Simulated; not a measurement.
# K3C: a trial structure relaxed, part 2 of 2

Aim: relax K3C from this start, A15 type (Pm-3n, No. 223), and see where it ends.

DFT PBE, scalar-relativistic, plane waves, PAW. Earlier steps stand in the parts before.

## Step 4: Second relaxation

Input file input.yaml:

```yaml
crystal:
  lattice:
    - [6.3849184042, 0.0, 0.0]
    - [0.0, 6.3849184042, 0.0]
    - [0.0, 0.0, 6.3849184042]
  atoms:
    - { symbol: K, position: [0.0, 0.5, 0.25] }
    - { symbol: K, position: [0.0, 0.5, 0.75] }
    - { symbol: K, position: [0.25, 0.0, 0.5] }
    - { symbol: K, position: [0.75, 0.0, 0.5] }
    - { symbol: K, position: [0.5, 0.75, 0.0] }
    - { symbol: K, position: [0.5, 0.25, 0.0] }
    - { symbol: C, position: [0.0, 0.0, 0.0], spin: 1.19 }
    - { symbol: C, position: [0.5, 0.5, 0.5], spin: 1.19 }
basis:
  ecutwfc: 420
kpoints:
  mp_grid: { grid: [6, 6, 6] }
hamiltonian:
  xc: pbe
scf:
  occupations: { method: gaussian, width: 0.1 }
output:
  forces: true
  stress: true
  eigenvalues: true
  populations: true
magnetization:
  spin_polarized: true
relax:
  adjacent_minimum: "off"
  f_tol: 0.01
  max_steps: 80
  cell: { stress_tol: 0.05 }
```

On the command line:

```console
> dft run input.yaml --threads 1 --pin off --max-ram 2560MiB --backend cpu --events-out ev --progress --plain --runs-dir out
```

The log of the run, cut to the lines that bear on the results:

```text
Warning: RAYON_NUM_THREADS=1 ignored (pool sized by the plan → 1); use --threads N
[...]
Pseudopotentials: kind: paw
Pseudopotential: K, paw, valence charge 9, recommended cutoff 420 eV (normal), K.paw
Pseudopotential: C, paw, valence charge 4, recommended cutoff 420 eV (normal), C.paw
Functional definition: PBE
[...]
Crystal: 8 atoms, lattice volume = 260.295 Å³
Basis set: ecut = 420 eV, 5041 PW (Γ), exchange–correlation on 90×90×90 points (8 copies of the dense FFT grid, shifted against one another)
Bands: 41, of which v1, the nominal top of the filled ones, is band 31 counted from 1 (30 counted from 0)
Symmetry: 48 space group operations
Space group: Pm-3n (ITA 223), of the structure as read, at distance tolerance 6.4e-5 Å
Magnetic group: BNS 223.104 (UNI 1606), of the structure as read, at distance tolerance 6.4e-5 Å
k-points: 20 of 216
[...]
Starting moments: Σ|m| = 2.38 μB on 2 of 8 sites
[...]
    - [6.3849184042, 0.0, 0.0]
    - [0.0, 6.3849184042, 0.0]
    - [0.0, 0.0, 6.3849184042]
  atoms:
    - { symbol: K, position: [0.0, 0.49999999999999994, 0.24999999999999997] }
    - { symbol: K, position: [0.0, 0.49999999999999994, 0.7499999999999999] }
    - { symbol: K, position: [0.24999999999999997, 0.0, 0.49999999999999994] }
    - { symbol: K, position: [0.7499999999999999, 0.0, 0.49999999999999994] }
    - { symbol: K, position: [0.49999999999999994, 0.7499999999999999, 0.0] }
    - { symbol: K, position: [0.49999999999999994, 0.24999999999999997, 0.0] }
    - { symbol: C, position: [0.0, 0.0, 0.0] }
    - { symbol: C, position: [0.49999999999999994, 0.49999999999999994, 0.49999999999999994] }
--- Löwdin populations: 8 sites ---
  site symbol       q [e]    m [muB]
     0      K      8.5230    -0.0940
     1      K      8.5230    -0.0940
     2      K      8.5230    -0.0940
     3      K      8.5230    -0.0940
     4      K      8.5230    -0.0940
     5      K      8.5230    -0.0940
     6      C      5.1723     1.2967
     7      C      5.1723     1.2967
  spilling = 0.008345 (of n_electrons = 62.000000)
```

Wall time 81 s (1 thread of Intel Xeon Platinum 8259CL at 2.50GHz (Skylake/Cascade Lake), shared host); peak memory 0.69 GiB.

The steps of the relaxation:

| step | energy from step 1 (eV/cell) | largest force component (eV/Å) | pressure (GPa) | volume (Å³) |
| --- | --- | --- | --- | --- |
| 1 | 0.0000 | 0.0000 | 0.01 | 260.30 |
| 2 | 0.0000 | 0.0000 | 0.01 | 260.30 |

Step 1 is the start. Step 2 repeats the geometry before it on a plane-wave basis chosen anew for that cell, so its energy need not be comparable with the rows above.

|  | before | after | change |
| --- | --- | --- | --- |
| a (Å) | 6.385 | 6.385 | 0.0 % |
| b (Å) | 6.385 | 6.385 | 0.0 % |
| c (Å) | 6.385 | 6.385 | 0.0 % |
| volume (Å³/atom) | 32.54 | 32.54 | 0.0 % |
| shortest distance (Å) | 3.192 | 3.192 | 0.0 % |
| space group (0.01 Å) | Pm-3n | Pm-3n | same |

Forces and stress were held to the start's 48 operations: a distortion of lower symmetry was not tested.

Per atom:

| atom | moment in the atom's sphere (μB) | Löwdin electrons |
| --- | --- | --- |
| K1 | -0.01 | 8.52 |
| K2 | -0.01 | 8.52 |
| K3 | -0.01 | 8.52 |
| K4 | -0.01 | 8.52 |
| K5 | -0.01 | 8.52 |
| K6 | -0.01 | 8.52 |
| C7 | 1.08 | 5.17 |
| C8 | 1.08 | 5.17 |

The Löwdin counts miss 0.52 of the 62 electrons, which the atomic orbitals do not span, so they are no charges.

## Step 5: Changing settings: dr2_threshold 1.0e-06

Edit input.yaml of step 4 so:

```diff
@@ -22,13 +22,8 @@
   occupations: { method: gaussian, width: 0.1 }
+  convergence: { dr2_threshold: 1.0e-06 }
 output:
   forces: true
+  eigenvalues: true
   stress: true
-  eigenvalues: true
-  populations: true
 magnetization:
   spin_polarized: true
-relax:
-  adjacent_minimum: "off"
-  f_tol: 0.01
-  max_steps: 80
-  cell: { stress_tol: 0.05 }
```

On the command line:

```console
> dft run input.yaml --threads 1 --pin off --max-ram 2560MiB --backend cpu --events-out ev --progress --plain --runs-dir out
```

The log of the run, cut to the lines that bear on the results:

```text
Warning: scf.convergence.dr2_threshold = 1e-6 eV is looser than this run's default, which is 1e-7 eV or tighter. The error in the forces grows as the threshold's square root, so leave the key out unless less accurate forces are enough
Warning: output.stress: scf.convergence.dr2_threshold = 1e-6 eV is looser than the 8e-10 eV advised for a printed stress (1e-10 eV for each atom of the cell: 8). What an SCF threshold leaves in a stress goes as its square root, and in the free energy as the threshold itself, and one [...]
Warning: RAYON_NUM_THREADS=1 ignored (pool sized by the plan → 1); use --threads N
[...]
[... 4 set-up lines as earlier in the session ...]
[...]
Crystal: 8 atoms, lattice volume = 260.295 Å³
Basis set: ecut = 420 eV, 5041 PW (Γ), exchange–correlation on 90×90×90 points (8 copies of the dense FFT grid, shifted against one another)
Bands: 41, of which v1, the nominal top of the filled ones, is band 31 counted from 1 (30 counted from 0)
[...]
SCF converged after 9 iterations
Magnetization: 2.0997 μB (32.0499 up, 29.9501 down)
Absolute magnetization: 2.8050 μB (∫|ρ↑−ρ↓|, with the PAW one-centre terms)
Spin contamination: 0.1594 ħ² per cell (⟨S²⟩ above its minimum at these occupations)
[...]
Free energy (F): -9717.991816 eV
[...]
E sigma→0 (E₀):  -9717.978211 eV
Entropy (-TS):   -0.027211 eV (-3.401 meV/atom)
Fermi energy:    4.745543 eV
[...]
--- Forces (eV/Å), atoms counted from 1 ---
  atom   1  K     -0.00000000     0.00000000    -0.00000000
  atom   2  K     -0.00000000     0.00000000     0.00000000
  atom   3  K      0.00000000     0.00000000     0.00000000
  atom   4  K      0.00000000    -0.00000000     0.00000000
  atom   5  K     -0.00000000    -0.00000000     0.00000000
  atom   6  K      0.00000000    -0.00000000     0.00000000
  atom   7  C      0.00000000    -0.00000000     0.00000000
  atom   8  C      0.00000000     0.00000000     0.00000000
[...]
--- Stress (GPa, compression-positive) ---
        0.010274       0.000000       0.000000
        0.000000       0.010274       0.000000
        0.000000       0.000000       0.010274
  P = ⅓ Tr σ = 0.0103 GPa (0.103 kbar)
--- Band table (eV; the first three rows and the last of 40) ---
[...]
```

It took 42 s on 1 thread of Intel Xeon Platinum 8259CL at 2.50GHz (Skylake/Cascade Lake), shared host; peak memory 0.72 GiB.

| run | ending | energy change | pressure (GPa) | gap (eV) | abs. moment (μB) | force (eV/Å) | cycles | time |
| --- | --- | --- | --- | --- | --- | --- | --- | --- |
| step 4 | converged | 0 | 0.0 | 0.00 | 2.81 | 0.00 | - | 81 s |
| variant | converged | 0.0 meV/atom | 0.0 | 0.00 | 2.81 | 0.00 | 9 | 42 s |

The changed convergence setting doesn't alter the result here (within 0.5 meV/atom).

## Step 6: Results

The summary covers parts 1 to 2. Changes of volume or cell count from the first structure of part 1.

Formation energies count from the elements, computed with the same settings in runs not shown here.

| quantity | value |
| --- | --- |
| cell | a = 6.385 Å, b = 6.385 Å, c = 6.385 Å, α = 90.00°, β = 90.00°, γ = 90.00° |
| space group | Pm-3n (No. 223) |
| volume | 32.54 Å³/atom |
| gap on the mesh | none (metal) |
| formation energy from the elements | +1.327 eV/atom |
| largest moment | 1.08 μB |

In words: The space group stayed Pm-3n, and from the first guess the volume went from 30.44 to 32.54 Å³/atom. The formation energy of +1.33 eV/atom is positive, so the elements lie lower than this structure; another structure of the compound can lie lower.
